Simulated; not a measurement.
# BaY: a trial structure relaxed

Aim: relax a trial structure of BaY and see where it ends.

Method: DFT PBE, scalar-relativistic, plane waves, PAW.

**1. The starting structure**

The structure is tetragonal, space group P4/mmm (No. 123). The conventional cell has a = 4.256 Å, b = 4.256 Å, c = 4.475 Å, α = 90.00°, β = 90.00°, γ = 90.00°. Ba (site symmetry 4/mmm) is surrounded by 8 Y at 3.75 Å and 4 Ba at 4.26 Å. Y (site symmetry 4/mmm) has 8 Ba at 3.75 Å and 4 Y at 4.26 Å as nearest neighbours.

Structure file:

```cif
data_structure
_symmetry_space_group_name_H-M 'P 1'
_symmetry_Int_Tables_number 1
_cell_length_a 4.2557
_cell_length_b 4.2557
_cell_length_c 4.4754
_cell_angle_alpha 90.000
_cell_angle_beta 90.000
_cell_angle_gamma 90.000
_cell_volume 81.05
loop_
_atom_site_label
_atom_site_type_symbol
_atom_site_fract_x
_atom_site_fract_y
_atom_site_fract_z
_atom_site_occupancy
Ba1 Ba 0.00000 0.00000 0.00000 1
Y1 Y 0.50000 0.50000 0.50000 1
```

A structure generator made this guess: species swapped into a database cell of LiMg (P4/mmm, No. 123), with Ba on the Li sites and Y on the Mg sites. Lengths come from tabulated atomic sizes and are only a guess.

**2. The guess as it stands, on a coarse mesh**

File input.yaml:

```yaml
crystal:
  lattice:
    - [4.2556898, 0.0, 0.0]
    - [0.0, 4.2556898, 0.0]
    - [0.0, 0.0, 4.47542265]
  atoms:
    - { symbol: Ba, position: [0.0, 0.0, 0.0] }
    - { symbol: "Y", position: [0.5, 0.5, 0.5] }
basis:
  ecutwfc: 420
kpoints:
  mp_grid: { grid: [4, 4, 4] }
hamiltonian:
  xc: pbe
scf:
  occupations: { method: gaussian, width: 0.1 }
  lower_state_search: "off"
output:
  forces: true
  stress: true
  eigenvalues: true
```

On the command line:

```sh
$ dft run input.yaml --threads 1 --pin off --max-ram 2048MiB --backend cpu --events-out ev --progress --plain --runs-dir out
```

What it wrote (excerpt; [...] marks lines left out):

```text
[...]
SCF converged after 6 iterations
Free energy (F): -9797.466716 eV
[...]
E sigma→0 (E₀):  -9797.452283 eV
Entropy (-TS):   -0.028866 eV (-14.433 meV/atom)
Fermi energy:    8.523188 eV
[...]
--- Forces (eV/Å), atoms counted from 1 ---
  atom   1  Ba     0.00000000     0.00000000     0.00000000
  atom   2  Y      0.00000000     0.00000000     0.00000000
[...]
--- Stress (GPa, compression-positive) ---
        1.716802       0.000000       0.000000
        0.000000       1.716802       0.000000
        0.000000       0.000000       1.735219
  P = ⅓ Tr σ = 1.7229 GPa (17.229 kbar)
--- Band table (eV; the first three rows and the last of 18) ---
  k-point 0: bands = ["-34.8641", "-19.2540", "-14.8304", "-14.8082", "-14.8082", "-4.4253", "-4.3607", "-4.3607", "4.9279", "7.3603", "7.4586", "10.1280", "10.1280", "10.4449", "11.9992"]
[...]
```

Run time: 0.78 s. Hardware: 1 thread of Intel Xeon 6975P-C (Granite Rapids), shared host; peak memory 0.39 GiB.

The probe gives pressure 1.7 GPa, largest force 0.00 eV/Å, gap on this mesh none (metal). The relaxation goes to the converged mesh at once.

**3. Relaxation on the finer mesh**

Edit input.yaml of step 2 so:

```diff
@@ -11,3 +11,3 @@
 kpoints:
-  mp_grid: { grid: [4, 4, 4] }
+  mp_grid: { grid: [14, 14, 12] }
 hamiltonian:
@@ -16,3 +16,2 @@
   occupations: { method: gaussian, width: 0.1 }
-  lower_state_search: "off"
 output:
@@ -21 +20,10 @@
   eigenvalues: true
+  write_density: true
+  write_potential: true
+  elf: true
+  volumetric_format: npy
+relax:
+  adjacent_minimum: "off"
+  f_tol: 0.01
+  max_steps: 80
+  cell: { stress_tol: 0.05 }
```

On the command line:

```sh
$ dft run input.yaml --threads 1 --pin off --max-ram 2048MiB --backend cpu --events-out ev --progress --plain --runs-dir out
```

What it wrote:

```text
Warning: RAYON_NUM_THREADS=1 ignored (pool sized by the plan → 1); use --threads N
Engine: dft, x86_64-unknown-linux-gnu
Pseudopotentials: kind: paw
Pseudopotential: Ba, paw, valence charge 10, recommended cutoff 420 eV (normal), Ba.paw
Pseudopotential: Y, paw, valence charge 11, recommended cutoff 420 eV (normal), Y.paw
Functional definition: PBE
  parameter kappa = 0.804
  parameter beta = 0.06672455060314922
  exchange = pbe_x(kappa = kappa, mu = beta*pi^2/3)
  correlation = pbe_c(beta = beta)
Crystal: 2 atoms, lattice volume = 81.054 Å³
Basis set: ecut = 420 eV, 1591 PW (Γ), exchange–correlation on 60×60×60 points (8 copies of the dense FFT grid, shifted against one another)
Bands: 15, of which v1, the nominal top of the filled ones, is band 11 counted from 1 (10 counted from 0)
Symmetry: 16 space group operations
Space group: P4/mmm (ITA 123), of the structure as read, at distance tolerance 4.3e-5 Å
k-points: 252 of 2352
Non-local potential: Ba, projectors of the file, l = 0: 3, l = 1: 2, l = 2: 2, l = 3: 2
Non-local potential: Y, projectors of the file, l = 0: 3, l = 1: 2, l = 2: 2, l = 3: 1
PAW form: soft (Blöchl's): semilocal exchange-correlation on the pseudo side does not see the compensation charge
PAW one-centre angular grid: Ba, 194 points (default); XC on 64 Gauss nodes
PAW one-centre angular grid: Y, 590 points (default); XC on 64 Gauss nodes
Initial density: superposition of atomic densities (neutral atoms: chi_scale 0, normalization atom), corrected by the library's trained network
Initial wavefunctions: pseudopotential atomic-orbital guess
Functional: x = pbe(κ = 0.804, μ = 0.2195149727645171), c = pbe(β = 0.06672455060314922)
SCF iter   1: F=—  HF=-9797.522252 eV  |F-HF|=—  |Δ(HF+E_count)|=         —  Δρ=2.59e-3  dr2=6.82e-3  ethr=1.77e-3  ⟨swp⟩=6.3  Hψ=22562  notcnv=0
preconditioner: auto → Kerker (q_TF=auto, 2.178 Å⁻¹)  [metal: Δε(μ)=0.003 eV  Ē_g=8.871 eV  σ=0.100 eV  W_gap=0.02  n_scr=18 (ndim 8)  ℏωp=13.7 eV  f_vac=0.000  D(μ)=4.29/eV (n_scr^D=32)]
SCF iter   2: F=—  HF=-9797.521273 eV  |F-HF|=—  |Δ(HF+E_count)|=   9.79e-4  Δρ=1.54e-3  dr2=2.24e-3  ethr=3.25e-5  ⟨swp⟩=2.2  Hψ=7416  notcnv=0  defer=2
SCF iter   3: F=—  HF=-9797.521353 eV  |F-HF|=—  |Δ(HF+E_count)|=   7.93e-5  Δρ=3.43e-4  dr2=1.45e-4  ethr=1.07e-5  ⟨swp⟩=2.9  Hψ=6453  notcnv=0  defer=2
SCF iter   4: F=—  HF=-9797.521342 eV  |F-HF|=—  |Δ(HF+E_count)|=   1.05e-5  Δρ=7.21e-5  dr2=6.20e-6  ethr=6.93e-7  ⟨swp⟩=2.6  Hψ=5989  notcnv=0  defer=2
SCF iter   5: F=—  HF=-9797.521343 eV  |F-HF|=—  |Δ(HF+E_count)|=   1.06e-6  Δρ=1.06e-5  dr2=6.88e-8  ethr=2.95e-8  ⟨swp⟩=2.0  Hψ=5886  notcnv=0  defer=2
SCF iter   6: F=-9797.521343 eV  HF=-9797.521343 eV  |F-HF|=1.19e-9  |Δ(HF+E_count)|=   4.51e-8  Δρ=1.92e-6  dr2=2.73e-9  ethr=3.28e-10  ⟨swp⟩=7.1  Hψ=25620  notcnv=0
SCF 1 converged in 6 iterations: F = -9797.521343 eV  dr2 = 2.73e-9
relax step   1: F+E_penalty+E_count = -9797.52134321 eV  Δ(F+E_penalty+E_count) = +0.000e0 eV  max|allowed force component| = 3.944e-31 eV/Å  Δτ_max = 0.0000 Å  P = +1.295 GPa  Ω = 81.054 Å³  (6 SCF iters, dr2 threshold 1.00e-7 eV, accepted)
Crystal: 2 atoms, lattice volume = 83.892 Å³
Basis set: ecut = 420 eV, 1647 PW (Γ), exchange–correlation on 60×60×60 points (8 copies of the dense FFT grid, shifted against one another)
Initial density: handed on by an earlier stage of this run
Initial wavefunctions: those handed on with the density
iter 1 solved again at ethr=2.92e-6 eV; its pass at ethr=3.10e-3 eV (dr2=6.13e-4 eV) is discarded
SCF iter   1: F=—  HF=-9797.538495 eV  |F-HF|=—  |Δ(HF+E_count)|=         —  Δρ=7.95e-4  dr2=6.20e-4  ethr=2.92e-6  ⟨swp⟩=2.5  Hψ=28324  notcnv=0
preconditioner: auto → Kerker (q_TF=auto, 2.166 Å⁻¹)  [metal: Δε(μ)=0.005 eV  Ē_g=8.834 eV  σ=0.100 eV  W_gap=0.03  n_scr=18 (ndim 8)  ℏωp=13.4 eV  f_vac=0.000  D(μ)=4.44/eV (n_scr^D=32)]
SCF iter   2: F=—  HF=-9797.538397 eV  |F-HF|=—  |Δ(HF+E_count)|=   9.73e-5  Δρ=4.63e-4  dr2=2.25e-4  ethr=2.92e-6  ⟨swp⟩=1.0  Hψ=3891  notcnv=0
SCF iter   3: F=—  HF=-9797.538349 eV  |F-HF|=—  |Δ(HF+E_count)|=   4.89e-5  Δρ=5.99e-5  dr2=2.49e-6  ethr=1.07e-6  ⟨swp⟩=2.0  Hψ=6214  notcnv=0
SCF iter   4: F=—  HF=-9797.538351 eV  |F-HF|=—  |Δ(HF+E_count)|=   2.43e-6  Δρ=1.41e-5  dr2=2.15e-7  ethr=9.52e-10  ⟨swp⟩=11.6  Hψ=34187  notcnv=0
SCF iter   5: F=-9797.538351 eV  HF=-9797.538351 eV  |F-HF|=3.12e-9  |Δ(HF+E_count)|=   4.41e-8  Δρ=3.39e-6  dr2=1.10e-8  ethr=9.52e-10  ⟨swp⟩=7.9  Hψ=23066  notcnv=0
SCF 2 converged in 5 iterations: F = -9797.538351 eV  dr2 = 1.10e-8
relax step   2: F+E_penalty+E_count = -9797.53835100 eV  Δ(F+E_penalty+E_count) = -1.701e-2 eV  max|allowed force component| = 9.861e-32 eV/Å  Δτ_max = 0.0000 Å  P = +0.567 GPa  Ω = 83.892 Å³  energy of the carried Pulay correction = -3.641e-5 eV  (5 SCF iters, dr2 threshold 2.00e-7 eV, accepted)
Crystal: 2 atoms, lattice volume = 86.362 Å³
Basis set: ecut = 420 eV, 1687 PW (Γ), exchange–correlation on 60×60×60 points (8 copies of the dense FFT grid, shifted against one another)
iter 1 solved again at ethr=2.10e-6 eV; its pass at ethr=3.10e-3 eV (dr2=4.41e-4 eV) is discarded
SCF iter   1: F=—  HF=-9797.543909 eV  |F-HF|=—  |Δ(HF+E_count)|=         —  Δρ=6.37e-4  dr2=4.07e-4  ethr=2.10e-6  ⟨swp⟩=2.9  Hψ=29752  notcnv=0
preconditioner: auto → Kerker (q_TF=auto, 2.155 Å⁻¹)  [metal: Δε(μ)=0.006 eV  Ē_g=2.187 eV  σ=0.100 eV  W_gap=0.03  n_scr=18 (ndim 8)  ℏωp=8.9 eV  f_vac=0.000  D(μ)=4.48/eV (n_scr^D=32)]
SCF iter   2: F=—  HF=-9797.543857 eV  |F-HF|=—  |Δ(HF+E_count)|=   5.26e-5  Δρ=3.75e-4  dr2=1.48e-4  ethr=1.94e-6  ⟨swp⟩=1.0  Hψ=3812  notcnv=0
SCF iter   3: F=—  HF=-9797.543836 eV  |F-HF|=—  |Δ(HF+E_count)|=   2.07e-5  Δρ=5.21e-5  dr2=1.73e-6  ethr=7.03e-7  ⟨swp⟩=2.0  Hψ=6216  notcnv=0
SCF iter   4: F=—  HF=-9797.543837 eV  |F-HF|=—  |Δ(HF+E_count)|=   6.53e-7  Δρ=1.28e-5  dr2=2.14e-7  ethr=9.52e-10  ⟨swp⟩=12.3  Hψ=36995  notcnv=0
SCF iter   5: F=-9797.543837 eV  HF=-9797.543837 eV  |F-HF|=1.58e-9  |Δ(HF+E_count)|=   2.64e-8  Δρ=3.72e-6  dr2=1.22e-8  ethr=9.52e-10  ⟨swp⟩=8.6  Hψ=24493  notcnv=0
SCF 3 converged in 5 iterations: F = -9797.543837 eV  dr2 = 1.22e-8
relax step   3: F+E_penalty+E_count = -9797.54383673 eV  Δ(F+E_penalty+E_count) = -5.486e-3 eV  max|allowed force component| = 6.409e-30 eV/Å  Δτ_max = 0.0000 Å  P = +0.008 GPa  Ω = 86.362 Å³  energy of the carried Pulay correction = -6.702e-5 eV  (5 SCF iters, dr2 threshold 2.00e-7 eV, accepted)
Crystal: 2 atoms, lattice volume = 86.351 Å³
Basis set: ecut = 420 eV, 1703 PW (Γ), exchange–correlation on 60×60×60 points (8 copies of the dense FFT grid, shifted against one another)
iter 1 solved again at ethr=4.10e-8 eV; its pass at ethr=3.10e-3 eV (dr2=8.62e-6 eV) is discarded
SCF iter   1: F=—  HF=-9797.544769 eV  |F-HF|=—  |Δ(HF+E_count)|=         —  Δρ=1.21e-4  dr2=7.77e-6  ethr=4.10e-8  ⟨swp⟩=3.9  Hψ=32889  notcnv=0
preconditioner: auto → Kerker (q_TF=auto, 2.156 Å⁻¹)  [metal: Δε(μ)=0.001 eV  Ē_g=2.193 eV  σ=0.100 eV  W_gap=0.00  n_scr=18 (ndim 8)  ℏωp=8.9 eV  f_vac=0.000  D(μ)=4.42/eV (n_scr^D=32)]
SCF iter   2: F=—  HF=-9797.544769 eV  |F-HF|=—  |Δ(HF+E_count)|=   1.51e-7  Δρ=7.43e-5  dr2=3.19e-6  ethr=3.70e-8  ⟨swp⟩=1.0  Hψ=3789  notcnv=0
SCF iter   3: F=-9797.544772 eV  HF=-9797.544772 eV  |F-HF|=2.58e-8  |Δ(HF+E_count)|=   3.31e-6  Δρ=7.29e-6  dr2=2.95e-8  ethr=3.69e-10  ⟨swp⟩=9.2  Hψ=30936  notcnv=0
SCF 4 converged in 3 iterations: F = -9797.544772 eV  dr2 = 2.95e-8
relax step   4: F+E_penalty+E_count = -9797.54477217 eV  Δ(F+E_penalty+E_count) = -9.354e-4 eV  max|allowed force component| = 9.111e-29 eV/Å  Δτ_max = 0.0000 Å  P = +0.007 GPa  Ω = 86.351 Å³  energy of the carried Pulay correction = -6.677e-5 eV  (3 SCF iters, dr2 threshold 7.74e-8 eV, accepted)
Crystal: 2 atoms, lattice volume = 86.360 Å³
Basis set: ecut = 420 eV, 1743 PW (Γ), exchange–correlation on 60×60×60 points (8 copies of the dense FFT grid, shifted against one another)
iter 1 solved again at ethr=2.00e-7 eV; its pass at ethr=3.10e-3 eV (dr2=4.20e-5 eV) is discarded
SCF iter   1: F=—  HF=-9797.545646 eV  |F-HF|=—  |Δ(HF+E_count)|=         —  Δρ=2.09e-4  dr2=2.47e-5  ethr=2.00e-7  ⟨swp⟩=3.7  Hψ=32803  notcnv=0
preconditioner: auto → Kerker (q_TF=auto, 2.155 Å⁻¹)  [metal: Δε(μ)=0.002 eV  Ē_g=2.196 eV  σ=0.100 eV  W_gap=0.01  n_scr=18 (ndim 8)  ℏωp=8.9 eV  f_vac=0.000  D(μ)=4.37/eV (n_scr^D=32)]
SCF iter   2: F=—  HF=-9797.545652 eV  |F-HF|=—  |Δ(HF+E_count)|=   6.27e-6  Δρ=1.29e-4  dr2=1.04e-5  ethr=1.18e-7  ⟨swp⟩=1.1  Hψ=3798  notcnv=0
SCF iter   3: F=—  HF=-9797.545662 eV  |F-HF|=—  |Δ(HF+E_count)|=   9.88e-6  Δρ=1.29e-5  dr2=8.72e-8  ethr=4.94e-8  ⟨swp⟩=2.7  Hψ=6210  notcnv=0
SCF iter   4: F=-9797.545662 eV  HF=-9797.545662 eV  |F-HF|=1.91e-9  |Δ(HF+E_count)|=   9.03e-8  Δρ=2.55e-6  dr2=4.06e-9  ethr=1.99e-10  ⟨swp⟩=11.0  Hψ=30794  notcnv=0
SCF 5 converged in 4 iterations: F = -9797.545662 eV  dr2 = 4.06e-9
relax step   5: F+E_penalty+E_count = -9797.54566176 eV  Δ(F+E_penalty+E_count) = -8.896e-4 eV  max|allowed force component| = 0.000e0 eV/Å  Δτ_max = 0.0000 Å  P = +0.005 GPa  Ω = 86.360 Å³  energy of the carried Pulay correction = -6.667e-5 eV  (4 SCF iters, dr2 threshold 4.19e-8 eV, accepted)
Crystal: 2 atoms, lattice volume = 86.372 Å³
iter 1 solved again at ethr=5.23e-7 eV; its pass at ethr=3.10e-3 eV (dr2=1.10e-4 eV) is discarded
SCF iter   1: F=—  HF=-9797.545733 eV  |F-HF|=—  |Δ(HF+E_count)|=         —  Δρ=8.59e-5  dr2=4.27e-6  ethr=5.23e-7  ⟨swp⟩=3.0  Hψ=29967  notcnv=0
preconditioner: auto → Kerker (q_TF=auto, 2.155 Å⁻¹)  [metal: Δε(μ)=0.002 eV  Ē_g=2.197 eV  σ=0.100 eV  W_gap=0.01  n_scr=18 (ndim 8)  ℏωp=8.9 eV  f_vac=0.000  D(μ)=4.36/eV (n_scr^D=32)]
SCF iter   2: F=—  HF=-9797.545726 eV  |F-HF|=—  |Δ(HF+E_count)|=   6.94e-6  Δρ=5.26e-5  dr2=1.80e-6  ethr=2.03e-8  ⟨swp⟩=2.1  Hψ=4638  notcnv=0
SCF iter   3: F=—  HF=-9797.545728 eV  |F-HF|=—  |Δ(HF+E_count)|=   2.12e-6  Δρ=5.70e-6  dr2=1.77e-8  ethr=8.59e-9  ⟨swp⟩=2.8  Hψ=6307  notcnv=0
SCF iter   4: F=—  HF=-9797.545728 eV  |F-HF|=—  |Δ(HF+E_count)|=   1.14e-8  Δρ=1.39e-6  dr2=1.35e-9  ethr=8.43e-11  ⟨swp⟩=2.5  Hψ=6634  notcnv=0
SCF iter   5: F=—  HF=-9797.545728 eV  |F-HF|=—  |Δ(HF+E_count)|=  8.31e-10  Δρ=4.84e-7  dr2=1.41e-10  ethr=6.43e-12  ⟨swp⟩=2.4  Hψ=6193  notcnv=0
SCF iter   6: F=-9797.545728 eV  HF=-9797.545728 eV  |F-HF|=3.64e-12  |Δ(HF+E_count)|=  1.00e-10  Δρ=6.21e-8  dr2=3.10e-12  ethr=1.00e-12  ⟨swp⟩=7.4  Hψ=21077  notcnv=0
SCF 6 converged in 6 iterations: F = -9797.545728 eV  dr2 = 3.10e-12
relax step   6: F+E_penalty+E_count = -9797.54572836 eV  Δ(F+E_penalty+E_count) = -6.659e-5 eV  max|allowed force component| = 9.415e-29 eV/Å  Δτ_max = 0.0000 Å  P = +0.003 GPa  Ω = 86.372 Å³  energy of the carried Pulay correction = -6.675e-5 eV  (6 SCF iters, accepted)
Initial wavefunctions: pseudopotential atomic-orbital guess (no wavefunctions were taken with the density)
iter 1 solved again at ethr=1.28e-7 eV; its pass at ethr=3.10e-3 eV (dr2=2.69e-5 eV) is discarded
SCF iter   1: F=—  HF=-9797.545808 eV  |F-HF|=—  |Δ(HF+E_count)|=         —  Δρ=2.42e-5  dr2=4.13e-8  ethr=1.28e-7  ⟨swp⟩=3.0  Hψ=34518  notcnv=0
SCF iter   2: F=—  HF=-9797.545801 eV  |F-HF|=—  |Δ(HF+E_count)|=   7.11e-6  Δρ=1.26e-5  dr2=1.08e-8  ethr=1.96e-10  ⟨swp⟩=2.0  Hψ=6473  notcnv=0
SCF iter   3: F=—  HF=-9797.545801 eV  |F-HF|=—  |Δ(HF+E_count)|=   3.14e-7  Δρ=5.58e-7  dr2=7.96e-11  ethr=5.15e-11  ⟨swp⟩=2.9  Hψ=6767  notcnv=0
SCF iter   4: F=-9797.545801 eV  HF=-9797.545801 eV  |F-HF|=7.28e-12  |Δ(HF+E_count)|=  2.64e-10  Δρ=1.27e-7  dr2=6.95e-12  ethr=1.00e-12  ⟨swp⟩=6.5  Hψ=19283  notcnv=0
SCF 7 converged in 4 iterations: F = -9797.545801 eV  dr2 = 6.95e-12
relax step   7: F+E_penalty+E_count = -9797.54580108 eV  Δ(F+E_penalty+E_count) = -7.272e-5 eV  max|allowed force component| = 1.107e-28 eV/Å  Δτ_max = 0.0000 Å  P = +0.003 GPa  Ω = 86.372 Å³  stress off target by 8.71e-3 GPa  SCF on the basis re-selected at this cell (its energy is not comparable with the rows above)  (4 SCF iters)
basis re-selected at this cell: Δ(F+E_penalty+E_count) = -7.272e-5 eV, ΔP = +0.000 GPa vs the last step (what re-selecting the basis moved, of the pressure what is left beyond the Pulay correction that the steps carried, after the strain that the cell walked since its last selection, with what the two solves' SCF thresholds leave and, on support functions, any second-order correction that the steps lacked; it is no measure of the basis error at this ecutwfc). This SCF's stress stands 8.71e-3 GPa from its target on what of the cell is left free (relax.cell.stress_tol is 5.00e-2 GPa) and its largest allowed force component is 1.11e-28 eV/Å (relax.f_tol is 1.00e-2 eV/Å): within both
SCF converged after 4 iterations
Free energy (F): -9797.545801 eV
Harris-Foulkes:  -9797.545801 eV  (|F-HF|=7.28e-12)
Internal energy: -9797.524003 eV  (E = F + TS)
E sigma→0 (E₀):  -9797.534902 eV
Entropy (-TS):   -0.021798 eV (-10.899 meV/atom)
Fermi energy:    7.930971 eV
--- Per-component energies (eV) ---
  E_band       = -201.798488
  E_kinetic    = 470.501967
  E_local      = -993.973797  (includes V_loc(G=0)·N_el)
  E_nonlocal   = 107.695842
  E_hartree    = 317.564442
  E_xc         = -339.337854
  E_vxc        = -332.045047  (∫ρ·V_xc dr)
  E_paw        = -8051.298304  (= ΣΔE_a)
  E_vpaw       = -89.106350  (= ΣTr[D̂ρ^β])
  E_aug_tail   = 0.000001  (compensation charges beyond the density's cutoff)
  E_ewald      = -1308.676300
  E_smearing   = -0.021798  (= −TS)
  E_closure    = 0.000000  (closes the sum)
  Σ components = -9797.545801   (vs F -9797.545801, Δ=0.00e0)
--- Forces (eV/Å), atoms counted from 1 ---
  atom   1  Ba     0.00000000     0.00000000     0.00000000
  atom   2  Y     -0.00000000     0.00000000     0.00000000
  max |Σ_I F_I| component: 1.97e-28 eV/Å
--- Stress (GPa, compression-positive) ---
        0.000618      -0.000000      -0.000000
       -0.000000       0.000618       0.000000
       -0.000000       0.000000       0.008715
  P = ⅓ Tr σ = 0.0033 GPa (0.033 kbar)
--- Band table (eV; the first three rows and the last of 252) ---
  k-point 0: bands = ["-35.6717", "-19.9767", "-15.6122", "-15.6122", "-15.6104", "-5.1169", "-5.1169", "-5.1142", "4.3237", "6.8951", "6.8997", "9.4918", "9.5061", "9.5061", "11.4310"]
  k-point 1: bands = ["-35.6716", "-19.9758", "-15.6122", "-15.6119", "-15.6119", "-5.1389", "-5.1157", "-5.1157", "4.4107", "6.9381", "6.9603", "9.4837", "9.4837", "9.5187", "11.2797"]
  k-point 2: bands = ["-35.6714", "-19.9730", "-15.6172", "-15.6112", "-15.6112", "-5.2052", "-5.1126", "-5.1126", "4.6626", "7.0659", "7.1167", "9.4302", "9.4302", "9.5965", "10.8472"]
  k-point 251: bands = ["-35.6683", "-19.9261", "-15.6379", "-15.6379", "-15.6370", "-5.3722", "-5.3680", "-5.3680", "7.8061", "7.8061", "7.8119", "8.6032", "8.6032", "8.6116", "10.5851"]
--- Relaxed structure (6 steps of the walk, 6 accepted, 1 SCFs on fresh bases) ---
  F+E_penalty+E_count = -9797.54580108 eV   max|allowed force component| = 1.107e-28 eV/Å   (the final SCF, on the basis selected at the relaxed cell)
  cell:  # Å, volume = 86.3725 Å³
    - [4.423821611727692, 5.681639967328644e-34, 0.0]
    - [5.681639967328644e-34, 4.423821611727692, 0.0]
    - [0.0, 0.0, 4.413469871050789]
  atoms:
    - { symbol: Ba, position: [5.5243422620806966e-39, -1.3810855655201741e-39, 0.0] }
    - { symbol: Y, position: [0.5, 0.5, 0.5000000000000001] }
```

Run time: 61 s. Hardware: 1 thread of Intel Xeon 6975P-C (Granite Rapids), shared host; peak memory 0.64 GiB.

The steps of the relaxation:

| step | energy from step 1 (eV/cell) | largest force component (eV/Å) | pressure (GPa) | volume (Å³) |
| --- | --- | --- | --- | --- |
| 1 | 0.0000 | 0.0000 | 1.29 | 81.05 |
| 2 | -0.0170 | 0.0000 | 0.57 | 83.89 |
| 3 | -0.0225 | 0.0000 | 0.01 | 86.36 |
| 4 | -0.0234 | 0.0000 | 0.01 | 86.35 |
| 5 | -0.0243 | 0.0000 | 0.00 | 86.36 |
| 6 | -0.0244 | 0.0000 | 0.00 | 86.37 |
| 7 | -0.0245 | 0.0000 | 0.00 | 86.37 |

Step 1 is the start. Step 7 repeats the geometry before it on a plane-wave basis chosen anew for that cell, so its energy need not be comparable with the rows above.

|  | before | after | change |
| --- | --- | --- | --- |
| a (Å) | 4.256 | 4.424 | +4.0 % |
| b (Å) | 4.256 | 4.424 | +4.0 % |
| c (Å) | 4.475 | 4.413 | -1.4 % |
| volume (Å³/atom) | 40.53 | 43.19 | +6.6 % |
| shortest distance (Å) | 3.750 | 3.828 | +2.1 % |
| space group (0.01 Å) | P4/mmm | P4/mmm | same |

The run keeps the 16 symmetry operations of the start, so it could not have lowered the symmetry.

Density in a lattice plane of the grid's cell (edges 4.42 and 4.41 Å, at 0.500 of the third edge), which holds Y.

Ten even steps from ' ' (0.05 e/Å³) to '@' (3.62 e/Å³):
```
                                                
                                                
                                                
                                                
                                                
                  ....::::::....                
                ..::==++++++==::..              
              ..::++##%%@@%%##++::..            
              ..==##@@@@@@@@@@##==..            
              ::==##@@@@@@@@@@##==::            
              ..==##@@@@@@@@@@##==..            
              ..::++##%%@@%%##++::..            
                ..::==++++++==::..              
                  ....::::::....                
                                                
                                                
                                                
                                                
                                                
                                                
```
Columns run along the first of these edges and rows up along the second, over one cell in 24 and 20 even steps from the bottom left corner. Atoms in the plane (fractional): Y at (0.50, 0.50).

ELF in the same plane.

Ten even steps from '0' (0.10) to '9' (0.86):
```
111223567788888776532211
111233455566666555433211
222233333222222233333222
333332110011111001123333
554421000123432100012445
665420001468886410002456
776410025799999752001467
886410148999999984101468
887421369997679996312478
987421379986468997312478
887421369997679996312478
886410148999999984101468
776410025799999752001467
665420001468886410002456
554421000123432100012445
333332110011111001123333
222233333222222233333222
111233455566666555433211
111223567788888776532211
011123567888988876532111
```
Columns run along the first of these edges and rows up along the second, over one cell in 24 and 20 even steps from the bottom left corner. Atoms in the plane (fractional): Y at (0.50, 0.50).

Both are smooth fields of the valence electrons: close to the nuclei they are not physical.

Maxima of ELF outside the ion cores: 0.80 between the atoms, 2.2 Å from Y.

[end of part 1 of 2]
